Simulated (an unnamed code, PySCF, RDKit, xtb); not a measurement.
# C7H7ClO: ranking a sample of isomers, part 2 of 2

A sample of isomers of C7H7ClO is drawn. Aim: find which of them has the lowest free energy at 298.15 K, then its properties. The sample is small against all isomers, and the most stable one of this formula need not be in it.

xtb, the unnamed code and PySCF; isolated molecules.

### 11 c175a at CCSD(T)/def2-SVP

The input, input.yaml:

```yaml
crystal:
  periodic: [false, false, false]
  atoms:
    - {symbol: C, position_ang: [0.661039, -2.217473, 0.058718]}
    - {symbol: C, position_ang: [-0.109773, -0.937053, -0.142752]}
    - {symbol: C, position_ang: [-0.007180, -0.231074, -1.345445]}
    - {symbol: C, position_ang: [-0.694256, 0.976698, -1.525221]}
    - {symbol: C, position_ang: [-1.496395, 1.490879, -0.498500]}
    - {symbol: C, position_ang: [-1.592755, 0.775690, 0.696377]}
    - {symbol: C, position_ang: [-0.914909, -0.427029, 0.888779]}
    - {symbol: Cl, position_ang: [-2.598352, 1.410819, 1.979971]}
    - {symbol: O, position_ang: [-0.552014, 1.610213, -2.716353]}
    - {symbol: H, position_ang: [0.149385, -2.889307, 0.763737]}
    - {symbol: H, position_ang: [0.803498, -2.755083, -0.890463]}
    - {symbol: H, position_ang: [1.662996, -2.008558, 0.471815]}
    - {symbol: H, position_ang: [0.606510, -0.605473, -2.166951]}
    - {symbol: H, position_ang: [-1.074173, 2.423009, -2.715075]}
    - {symbol: H, position_ang: [-2.042022, 2.428626, -0.622896]}
    - {symbol: H, position_ang: [-1.016355, -0.960447, 1.834609]}
basis:
  gaussian:
    orbitals: def2-SVP
correlation:
  method: ccsd_t
  frozen_orbitals: {H: 0, Cl: 5, O: 1, C: 1}
```

Command:

```bash
$ dft run input.yaml --threads 4 --pin off --max-ram 7830MiB --events-out events.jsonl --progress --plain --runs-dir runs
```

Log, cut to the lines that bear on the results:

```text
Warning: RAYON_NUM_THREADS=4 ignored (pool sized by the plan → 4); use --threads N
Functional definition: HF
  name "HF"
[...]
1674 factors; integrals over basis functions are off by at most 1.4e-3 eV
[...]
mean field -21853.81609542 eV, -803.1129284581 hartree, gradient 2.8e-6 eV, S^2 0.000000; 0 other end points of the search recorded, 0 dependent functions left out; unrestricted orbitals would lower it
13 core orbitals not correlated: weight in the atoms' cores, before any rotation towards them, 1.000 or more for the frozen orbitals, at most 0.000 for the correlated occupied ones
reference -21853.81609542 eV, -803.1129284581 hartree; 24, 24 occupied and 128, 128 virtual orbitals, 1674 factors
second order -33.75258400 eV of doubles, -0.00000000 eV of singles
cycle   1  -34.13312435 eV  change   -3.8e-1 eV  update   1.4e-1
[...]
cycle   9  -35.24194559 eV  change   -2.7e-5 eV  update   4.2e-5
perturbative correction -1.38715140 eV, -0.0509768736 hartree
Total energy: -21890.44519241 eV, -804.4590229445 hartree
```

Wall time 64 s (4 threads of Arm Neoverse V2, shared host); peak memory 1.9 GiB.

For c404a, c175a, c792a the log finds that unrestricted Hartree-Fock orbitals lie lower, a sign to watch the closed-shell reference there.

### 12 Free energies and the winner

Energies in kcal/mol from c175a; G adds the thermal terms to the CCSD(T)/def2-SVP + MP2/def2-TZVPP - MP2/def2-SVP energy. The columns left of the relaxed level are at the tight-binding geometries.

| label | SMILES | spin | GFN2-xTB | HF/STO-3G | r2SCAN-D4/def2-SVP | B3LYP-D3(BJ)/def2-SVP | HF/def2-SVP | MP2/def2-SVP | CCSD(T)/def2-SVP + MP2/def2-TZVPP - MP2/def2-SVP | G | share at equilibrium | T1 |
| --- | --- | --- | --- | --- | --- | --- | --- | --- | --- | --- | --- | --- |
| c175a | Cc1cc(O)cc(Cl)c1 | singlet | 0.0 | 0.0 | 0.0 | 0.0 | 0.0 | 0.0 | 0.0 | 0.0 | 54.8 % | 0.011 |
| c404a | Cc1cc(Cl)ccc1O | singlet | 0.8 | -0.3 | -0.3 | -0.3 | 0.3 | -0.6 | -0.1 | 0.1 | 45.2 % | 0.011 |
| c792a | CC1=C(C=O)CC(Cl)=C1 | singlet | 25.7 | 31.0 | 23.7 | 23.6 | 23.2 | 23.2 | 22.8 | 21.2 | < 0.1 % | 0.014 |

Lowest found: c175a, `Cc1cc(O)cc(Cl)c1`, a singlet. Bond lengths: C1–C2 1.508 Å, C2–C3 1.398 Å, C3–C4 1.401 Å, C4–C5 1.401 Å, C5–C6 1.396 Å, C2–C7 1.404 Å, C6–C7 1.394 Å, C6–Cl8 1.750 Å, C4–O9 1.357 Å, C1–H10 1.100 Å, C1–H11 1.100 Å, C1–H12 1.104 Å, C3–H13 1.092 Å, O9–H14 0.966 Å, C5–H15 1.092 Å, C7–H16 1.091 Å. Some angles: C1–C2–C3 120.4°, C1–C2–C7 120.2°, C3–C2–C7 119.4°, C2–C3–C4 120.6°, C3–C4–C5 120.2°, C3–C4–O9 117.6°, C5–C4–O9 122.2°, C4–C5–C6 118.6°, C5–C6–C7 121.8°, C5–C6–Cl8 118.8°.

```xyz
16

C     0.6610   -2.2175    0.0587
C    -0.1098   -0.9371   -0.1428
C    -0.0072   -0.2311   -1.3454
C    -0.6943    0.9767   -1.5252
C    -1.4964    1.4909   -0.4985
C    -1.5928    0.7757    0.6964
C    -0.9149   -0.4270    0.8888
Cl   -2.5984    1.4108    1.9800
O    -0.5520    1.6102   -2.7164
H     0.1494   -2.8893    0.7637
H     0.8035   -2.7551   -0.8905
H     1.6630   -2.0086    0.4718
H     0.6065   -0.6055   -2.1670
H    -1.0742    2.4230   -2.7151
H    -2.0420    2.4286   -0.6229
H    -1.0164   -0.9604    1.8346
```

### 13 Density, orbitals and dipole (PBE0/def2-SVPD)

Changes to input.yaml since step 11:

```diff
@@ -1 +1,3 @@
+basis:
+  gaussian: {orbitals: def2-SVPD}
 crystal:
@@ -19,7 +21,3 @@
     - {symbol: H, position_ang: [-1.016355, -0.960447, 1.834609]}
-basis:
-  gaussian:
-    orbitals: def2-SVP
-correlation:
-  method: ccsd_t
-  frozen_orbitals: {H: 0, Cl: 5, O: 1, C: 1}
+hamiltonian: {xc: {name: PBE0}}
+output: {forces: true, orbitals: {seedname: orbitals}}
```

Command:

```bash
$ dft run input.yaml --threads 4 --pin off --max-ram 7830MiB --events-out events.jsonl --progress --plain --runs-dir runs
```

Log, cut to the lines that bear on the results:

```text
Warning: RAYON_NUM_THREADS=4 ignored (pool sized by the plan → 4); use --threads N
Functional definition: PBE0
  name "PBE0"
[...]
2102 factors; their error is unknown
[...]
mean field -21917.98623991 eV, -805.4711377719 hartree, gradient 6.3e-5 eV, S^2 0.000000; 0 other end points of the search recorded, 0 dependent functions left out
[...]
reference -21917.98628700 eV, -805.4711395025 hartree; 37, 37 occupied and 209, 209 virtual orbitals, 2102 factors
[...]
Atom 11 at     1.662996    -2.008558     0.471815 Å, force    -0.077369    -0.001954    -0.030088 eV/Å
Atom 12 at     0.606510    -0.605473    -2.166951 Å, force    -0.010967    -0.003853     0.031558 eV/Å
Atom 13 at    -1.074173     2.423009    -2.715075 Å, force     0.156046    -0.193895    -0.069065 eV/Å
Atom 14 at    -2.042022     2.428626    -0.622896 Å, force     0.015319    -0.021366    -0.001701 eV/Å
Atom 15 at    -1.016355    -0.960447     1.834609 Å, force     0.015121    -0.001878    -0.028681 eV/Å
Dipole moment:     0.112194    -0.023008    -0.181857 e Å
```

Wall time 8.7 s (4 threads of Arm Neoverse V2, shared host); peak memory 0.99 GiB.

### 14 Electronic excitations (TD-PBE0/def2-SVPD)

An in-house driver calls PySCF's response routines at TD-PBE0/def2-SVPD; it has no typed input.

Log:

```text
coarse grid: 14656 points
cycle   1  E = -805.2931032988  dE =  1.393e+00  |g| = 5.919e-01  |ddm| = 1.087e+01
cycle   2  E = -805.2374015450  dE =  5.570e-02  |g| = 8.057e-01  |ddm| = 2.463e+00
cycle   3  E = -805.3649956236  dE = -1.276e-01  |g| = 1.283e-01  |ddm| = 1.469e+00
cycle   4  E = -805.3687758786  dE = -3.780e-03  |g| = 4.325e-02  |ddm| = 4.727e-01
cycle   5  E = -805.3692071344  dE = -4.313e-04  |g| = 1.687e-02  |ddm| = 1.558e-01
cycle   6  E = -805.3692743945  dE = -6.726e-05  |g| = 4.199e-03  |ddm| = 4.954e-02
cycle   7  E = -805.3692787838  dE = -4.389e-06  |g| = 1.090e-03  |ddm| = 1.484e-02
final grid: 139016 points
cycle   8  E = -805.4711708687  dE = -3.232e-05  |g| = 9.145e-03  |ddm| = 2.257e-01
cycle   9  E = -805.4711502280  dE =  2.064e-05  |g| = 1.351e-02  |ddm| = 5.756e-02
cycle  10  E = -805.4711903870  dE = -4.016e-05  |g| = 1.373e-03  |ddm| = 3.079e-02
cycle  11  E = -805.4711907913  dE = -4.043e-07  |g| = 2.608e-04  |ddm| = 3.070e-03
cycle  12  E = -805.4711908044  dE = -1.311e-08  |g| = 1.436e-04  |ddm| = 1.240e-03
cycle  13  E = -805.4711908101  dE = -5.720e-09  |g| = 3.894e-05  |ddm| = 5.263e-04
cycle  14  E = -805.4711908105  dE = -3.872e-10  |g| = 9.924e-06  |ddm| = 1.391e-04
converged SCF energy = -805.4711908105

Static polarisability (au): isotropic 102.067, principal 61.665 116.247 128.289

Singlet excitations
state   eV       nm        f      main configurations
  1   4.9966    248.1   0.02868   H->L 0.70, H-1->L+1 0.24
  2   5.6923    217.8   0.01283   H->L+1 0.49, H-1->L 0.45
  3   5.9439    208.6   0.00015   H->L+2 0.93
  4   6.1685    201.0   0.00203   H->L+3 0.84
  5   6.3783    194.4   0.12553   H-1->L+2 0.38, H-1->L+3 0.24, H-1->L+1 0.15
  6   6.4006    193.7   0.37721   H-1->L 0.41, H->L+1 0.35, H-1->L+2 0.12
  7   6.4405    192.5   0.47900   H-1->L+1 0.56, H->L 0.17, H-1->L+2 0.08
  8   6.6396    186.7   0.00204   H-1->L+3 0.47, H->L+4 0.26, H-1->L+2 0.22

Triplet excitations (Tamm-Dancoff, eV): 3.8578 4.2184 4.4435
```

The roots found:

| excited state | energy (eV) | strength |
| --- | --- | --- |
| 1 | 4.997 | 0.0287 |
| 2 | 5.692 | 0.0128 |
| 3 | 5.944 | 0.0001 |
| 4 | 6.168 | 0.0020 |
| 5 | 6.378 | 0.1255 |
| 6 | 6.401 | 0.3772 |
| 7 | 6.441 | 0.4790 |
| 8 | 6.640 | 0.0020 |

### 15 NMR shieldings (GIAO PBE0/pcSseg-1)

An in-house driver calls PySCF's response routines at GIAO PBE0/pcSseg-1; it has no typed input.

Log:

```text
coarse grid: 14656 points
cycle   1  E = -805.6308950237  dE =  1.480e+00  |g| = 6.244e-01  |ddm| = 4.071e+00
cycle   2  E = -805.5781997173  dE =  5.270e-02  |g| = 8.295e-01  |ddm| = 1.331e+00
cycle   3  E = -805.7069647867  dE = -1.288e-01  |g| = 1.307e-01  |ddm| = 8.483e-01
cycle   4  E = -805.7107973370  dE = -3.833e-03  |g| = 4.479e-02  |ddm| = 1.828e-01
cycle   5  E = -805.7112561790  dE = -4.588e-04  |g| = 1.696e-02  |ddm| = 5.936e-02
cycle   6  E = -805.7113206290  dE = -6.445e-05  |g| = 4.028e-03  |ddm| = 1.884e-02
cycle   7  E = -805.7113243904  dE = -3.761e-06  |g| = 1.422e-03  |ddm| = 5.619e-03
final grid: 139016 points
cycle   8  E = -805.7742278925  dE = -3.374e-05  |g| = 1.015e-02  |ddm| = 4.392e-02
cycle   9  E = -805.7742055750  dE =  2.232e-05  |g| = 1.462e-02  |ddm| = 2.387e-02
cycle  10  E = -805.7742502065  dE = -4.463e-05  |g| = 1.475e-03  |ddm| = 1.451e-02
cycle  11  E = -805.7742506027  dE = -3.962e-07  |g| = 3.014e-04  |ddm| = 1.450e-03
cycle  12  E = -805.7742506196  dE = -1.690e-08  |g| = 1.285e-04  |ddm| = 4.306e-04
cycle  13  E = -805.7742506238  dE = -4.223e-09  |g| = 4.414e-05  |ddm| = 1.903e-04
cycle  14  E = -805.7742506243  dE = -4.982e-10  |g| = 9.661e-06  |ddm| = 5.629e-05
converged SCF energy = -805.7742506243

GIAO shielding tensors (ppm)
atom      isotropic    diamagn.    paramagn.     s11        s22        s33       span
  0 C      160.766     244.476     -83.710    140.778    153.801    187.720     46.942
  1 C       36.817     260.026    -223.209    -63.511      5.524    168.437    231.948
  2 C       65.470     251.380    -185.911    -15.234     57.332    154.310    169.544
  3 C       20.916     256.414    -235.497    -67.377     12.595    117.532    184.909
  4 C       68.772     254.373    -185.601     -4.474     71.525    139.267    143.742
  5 C       36.807     255.304    -218.497    -60.379     52.116    118.685    179.064
  6 C       57.672     249.634    -191.962    -31.453     60.318    144.150    175.604
  7 Cl     697.677    1145.695    -448.018    522.605    556.456   1013.969    491.364
  8 O      208.150     386.655    -178.505    157.536    221.715    245.199     87.663
  9 H       29.090      28.082       1.007     24.078     28.607     34.584     10.506
 10 H       29.051      28.001       1.050     24.083     28.377     34.693     10.609
 11 H       28.661      28.245       0.417     25.499     25.681     34.804      9.305
 12 H       24.540      31.894      -7.354     20.762     24.177     28.682      7.920
 13 H       27.351      30.193      -2.843     19.305     26.502     36.244     16.939
 14 H       24.906      31.399      -6.493     20.460     24.647     29.612      9.153
 15 H       24.487      31.901      -7.413     20.120     23.459     29.883      9.764
```

Isotropic shieldings, averaged over atoms that the bond graph makes equivalent (absolute, not shifts):

| atoms | shielding (ppm) |
| --- | --- |
| C1 | 160.8 |
| C2 | 36.8 |
| C3 | 65.5 |
| C4 | 20.9 |
| C5 | 68.8 |
| C6 | 36.8 |
| C7 | 57.7 |
| Cl8 | 697.7 |
| O9 | 208.2 |
| H10, H11, H12 | 28.93 |
| H13 | 24.54 |
| H14 | 27.35 |
| H15 | 24.91 |
| H16 | 24.49 |

### 16 The cation at the same geometry (PBE0/def2-SVPD)

Changes to input.yaml since step 13:

```diff
@@ -1,3 +1 @@
-basis:
-  gaussian: {orbitals: def2-SVPD}
 crystal:
@@ -21,3 +19,10 @@
     - {symbol: H, position_ang: [-1.016355, -0.960447, 1.834609]}
-hamiltonian: {xc: {name: PBE0}}
-output: {forces: true, orbitals: {seedname: orbitals}}
+basis:
+  gaussian:
+    orbitals: def2-SVPD
+magnetization:
+  spin_polarized: true
+  initial_magnetization: 1
+total_charge: 1
+hamiltonian:
+  xc: {name: PBE0}
```

Command:

```bash
$ dft run input.yaml --threads 4 --pin off --max-ram 7830MiB --events-out events.jsonl --progress --plain --runs-dir runs
```

Log, cut to the lines that bear on the results:

```text
Warning: RAYON_NUM_THREADS=4 ignored (pool sized by the plan → 4); use --threads N
Functional definition: PBE0
  name "PBE0"
[...]
2102 factors; their error is unknown
[...]
mean field -21909.47247552 eV, -805.1582627014 hartree, gradient 1.7e-5 eV, S^2 0.769972; 2 other end points of the search recorded, 0 dependent functions left out
reference -21909.47252357 eV, -805.1582644674 hartree; 37, 36 occupied and 209, 210 virtual orbitals, 2102 factors
Total energy: -21909.47252357 eV, -805.1582644674 hartree
```

Wall time 21 s (4 threads of Arm Neoverse V2, shared host); peak memory 1.3 GiB.

Difference from the parent: 8.51 eV.

### 17 The anion at the same geometry (PBE0/def2-SVPD)

Changes to input.yaml since step 16:

```diff
@@ -20,9 +20,6 @@
 basis:
-  gaussian:
-    orbitals: def2-SVPD
-magnetization:
-  spin_polarized: true
-  initial_magnetization: 1
-total_charge: 1
-hamiltonian:
-  xc: {name: PBE0}
+  gaussian: {orbitals: def2-SVPD}
+total_charge: -1
+magnetization: {spin_polarized: true, initial_magnetization: 1}
+hamiltonian: {xc: pbe0}
+scf: {lower_state_search: off}
```

Command:

```bash
$ dft run input.yaml --threads 4 --pin off --max-ram 7830MiB --events-out events.jsonl --progress --plain --runs-dir runs
```

Log, cut to the lines that bear on the results:

```text
Warning: RAYON_NUM_THREADS=4 ignored (pool sized by the plan → 4); use --threads N
Functional definition: PBE0
  name "PBE0"
[...]
2102 factors; their error is unknown
[...]
mean field -21916.97654190 eV, -805.4340320547 hartree, gradient 6.7e-6 eV, S^2 0.762820; 0 other end points of the search recorded, 0 dependent functions left out
reference -21916.97658653 eV, -805.4340336947 hartree; 38, 37 occupied and 208, 209 virtual orbitals, 2102 factors
Total energy: -21916.97658653 eV, -805.4340336947 hartree
Checks for a lower state left out: stability, starts, cluster_reference, orbital_swaps, neighbouring_geometries, increment
```

Run time: 11 s. Hardware: 4 threads of Arm Neoverse V2, shared host; peak memory 1.1 GiB.

Parent less the species with the added electron: -1.01 eV. The extra electron isn't bound at this geometry, so the number measures the basis, not the molecule.

### 18 The triplet at the same geometry (PBE0/def2-SVPD)

The input, input.yaml:

```yaml
crystal:
  periodic: [false, false, false]
  atoms:
    - symbol: C
      position_ang: [0.661039, -2.217473, 0.058718]
    - symbol: C
      position_ang: [-0.109773, -0.937053, -0.142752]
    - symbol: C
      position_ang: [-0.007180, -0.231074, -1.345445]
    - symbol: C
      position_ang: [-0.694256, 0.976698, -1.525221]
    - symbol: C
      position_ang: [-1.496395, 1.490879, -0.498500]
    - symbol: C
      position_ang: [-1.592755, 0.775690, 0.696377]
    - symbol: C
      position_ang: [-0.914909, -0.427029, 0.888779]
    - symbol: Cl
      position_ang: [-2.598352, 1.410819, 1.979971]
    - symbol: O
      position_ang: [-0.552014, 1.610213, -2.716353]
    - symbol: H
      position_ang: [0.149385, -2.889307, 0.763737]
    - symbol: H
      position_ang: [0.803498, -2.755083, -0.890463]
    - symbol: H
      position_ang: [1.662996, -2.008558, 0.471815]
    - symbol: H
      position_ang: [0.606510, -0.605473, -2.166951]
    - symbol: H
      position_ang: [-1.074173, 2.423009, -2.715075]
    - symbol: H
      position_ang: [-2.042022, 2.428626, -0.622896]
    - symbol: H
      position_ang: [-1.016355, -0.960447, 1.834609]
basis:
  gaussian:
    orbitals: def2-SVPD
magnetization:
  spin_polarized: true
  initial_magnetization: 2
hamiltonian:
  xc: {name: PBE0}
```

Command:

```bash
$ dft run input.yaml --threads 4 --pin off --max-ram 7830MiB --events-out events.jsonl --progress --plain --runs-dir runs
```

Log, cut to the lines that bear on the results:

```text
Warning: RAYON_NUM_THREADS=4 ignored (pool sized by the plan → 4); use --threads N
Functional definition: PBE0
  name "PBE0"
[...]
2102 factors; their error is unknown
[...]
mean field -21914.04290225 eV, -805.3262227861 hartree, gradient 2.3e-5 eV, S^2 2.052402; 4 other end points of the search recorded, 0 dependent functions left out
reference -21914.04294912 eV, -805.3262245082 hartree; 38, 36 occupied and 208, 210 virtual orbitals, 2102 factors
Total energy: -21914.04294912 eV, -805.3262245082 hartree
```

It took 50 s on 4 threads of Arm Neoverse V2, shared host; peak memory 1.8 GiB.

It lies 3.94 eV above the singlet.

### 19 Outcome

The summary covers parts 1 to 2.

| quantity | value |
| --- | --- |
| lowest structure found | Cc1cc(O)cc(Cl)c1, singlet |
| next finalist | Cc1cc(Cl)ccc1O, singlet, 0.1 kcal/mol higher in G |
| share at equilibrium, among the finalists | 54.8 % |
| funnel | 33 starts, 30 minima at GFN2-xTB, 9 screening runs, 3 relaxed, 3 ranked |
| dipole moment (PBE0/def2-SVPD) | 1.03 D |
| HOMO energy (PBE0/def2-SVPD) | -6.77 eV |
| LUMO energy (PBE0/def2-SVPD) | -0.62 eV |
| HOMO–LUMO gap (PBE0/def2-SVPD) | 6.15 eV |
| lowest excitation (TD-PBE0/def2-SVPD) | 5.00 eV (f = 0.029) |
| strongest of the states computed, same level | 6.44 eV (f = 0.479) |
| lowest triplet excitation, same level, Tamm-Dancoff | 3.86 eV |
| vertical ionisation energy | 8.51 eV |
| vertical electron affinity | -1.01 eV (unbound: the value depends on the basis) |
| vertical triplet less singlet | +3.94 eV |

**Reading.** The search ends on `Cc1cc(O)cc(Cl)c1`. Its margin of 0.1 kcal/mol is inside the likely error of CCSD(T)/def2-SVP + MP2/def2-TZVPP - MP2/def2-SVP with harmonic terms (about 1.5 kcal/mol), so the order of the first two is not settled. The thermal terms turn the order: in electronic energy alone `Cc1cc(Cl)ccc1O` is lowest. They come from GFN2-xTB, so the order rests on a rough term. With modes this soft, harmonic terms can't settle so small a difference. GFN2-xTB and HF/def2-SVP already put its bonding pattern lowest among the structures in one piece; HF/STO-3G, r2SCAN-D4/def2-SVP, B3LYP-D3(BJ)/def2-SVP and MP2/def2-SVP favour the singlet Cc1cc(Cl)ccc1O. One minimum inside the window was never screened. Lowest found is not proven lowest: the search is finite, and each finalist counts with one conformer. Only 14 drawn patterns were tried, so whole families of isomers are missing, and the result ranks this sample alone. The lowest isomer need not be the one that is made and kept in a bottle, which depends on barriers.
